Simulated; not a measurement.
A first try at a ladder of methods at one geometry of CH5ClOSi2, SMILES O=C[SiH]([SiH3])Cl, using the Python package of the program (0.2.0).

`methods.py`:
```python
"""CH5ClOSi2 at several levels of theory."""

from pathlib import Path

import dft
import numpy as np

BASIS = "def2-SVP"

geometry_ang = [
    ("O", (-1.237, 1.0835, 1.8464)),
    ("C", (-0.1344, 1.1658, 1.4324)),
    ("Si", (0.1913, 0.7769, -0.3659)),
    ("Si", (-0.1719, -1.4354, -0.6835)),
    ("Cl", (2.2116, 1.1434, -0.7678)),
    ("H", (0.7252, 1.4442, 2.0734)),
    ("H", (-0.5123, 1.6419, -1.2963)),
    ("H", (0.1701, -1.8481, -2.0649)),
    ("H", (-1.6885, -1.7316, -0.4651)),
    ("H", (0.5288, -2.2918, 0.2942)),
]
system = dft.Crystal.molecule()
for symbol, xyz in geometry_ang:
    system = system.atom(symbol, xyz)

model = system.calculation().basis(gaussian=BASIS)

print("functional    E (Ha)        dipole (D)   HOMO (eV)  LUMO (eV)")
for name in ["revpbe", "hse06", "r2scan0", "cam_b3lyp", "pbe", "lc_wpbe"]:
    report = model.functional(name).forces().orbitals().run(threads=1, runs_dir="runs").report
    lines = Path(report["orbitals_path"]).read_text().splitlines()
    field_of = lambda key: [line.split("=")[1].strip() for line in lines if line.startswith(key)]
    orbitals = [(27.211386 * float(e), s, float(n)) for e, s, n in zip(field_of("Ene="), field_of("Spin="), field_of("Occup="))]
    homo = max(e for e, _, n in orbitals if n > 0.5)
    lumo = min(e for e, _, n in orbitals if n < 0.5)
    dipole = 4.803205 * np.linalg.norm(report["charge_distribution"]["dipole_moment_e_ang"])
    print(f"{name:10s} {report['free_energy'] / 27.211386246:14.6f} {dipole:9.3f} {homo:11.3f} {lumo:10.3f}")
```

```console
$ python methods.py
functional    E (Ha)        dipole (D)   HOMO (eV)  LUMO (eV)
Traceback (most recent call last):
  File "methods.py", line 37, in <module>
    print(f"{name:10s} {report['free_energy'] / 27.211386246:14.6f} {dipole:9.3f} {homo:11.3f} {lumo:10.3f}")
                        ~~~~~~^^^^^^^^^^^^^^^
KeyError: 'free_energy'
```

Why does it end like this?

The fault: the report has no such key (the free energy stands under free_energy_ev). The correction:

```diff
--- before
+++ after
@@ -36,3 +36,3 @@
     dipole = 4.803205 * np.linalg.norm(report["charge_distribution"]["dipole_moment_e_ang"])
-    print(f"{name:10s} {report['free_energy'] / 27.211386246:14.6f} {dipole:9.3f} {homo:11.3f} {lumo:10.3f}")
+    print(f"{name:10s} {report['free_energy_ev'] / 27.211386246:14.6f} {dipole:9.3f} {homo:11.3f} {lumo:10.3f}")
```

With that change:

```console
$ python methods.py
functional    E (Ha)        dipole (D)   HOMO (eV)  LUMO (eV)
revpbe       -1154.874607     0.423      -5.759     -2.891
hse06        -1154.565300     0.545      -6.901     -2.287
r2scan0      -1154.944412     0.595      -7.541     -1.849
cam_b3lyp    -1155.083957     0.598      -8.628     -0.571
pbe          -1154.490825     0.447      -5.789     -2.963
lc_wpbe      -1154.728689     0.512      -9.960      0.566
```

Notes:
- Total energies depend on the basis set; only differences at equal settings carry meaning.
- The geometry is a force-field or estimated start, not a minimum of this method, and the basis set is short of its limit. A lower total doesn't mark the better method: functionals have no common bound, and MP2 and coupled cluster aren't variational.
- Levels such as HOMO and LUMO are orbital energies: with these approximate functionals they aren't the ionisation energy and electron affinity, and their gap isn't the fundamental gap.
- hse06 follows the composition of plane-wave codes, whose totals differ by tens of mHa, up to about 0.1 Ha, from the form usual in Gaussian-basis programs (wpbeh).
- The whole script took 41 s on 1 thread of Arm Neoverse V1, on a shared host, peak memory 0.35 GiB.
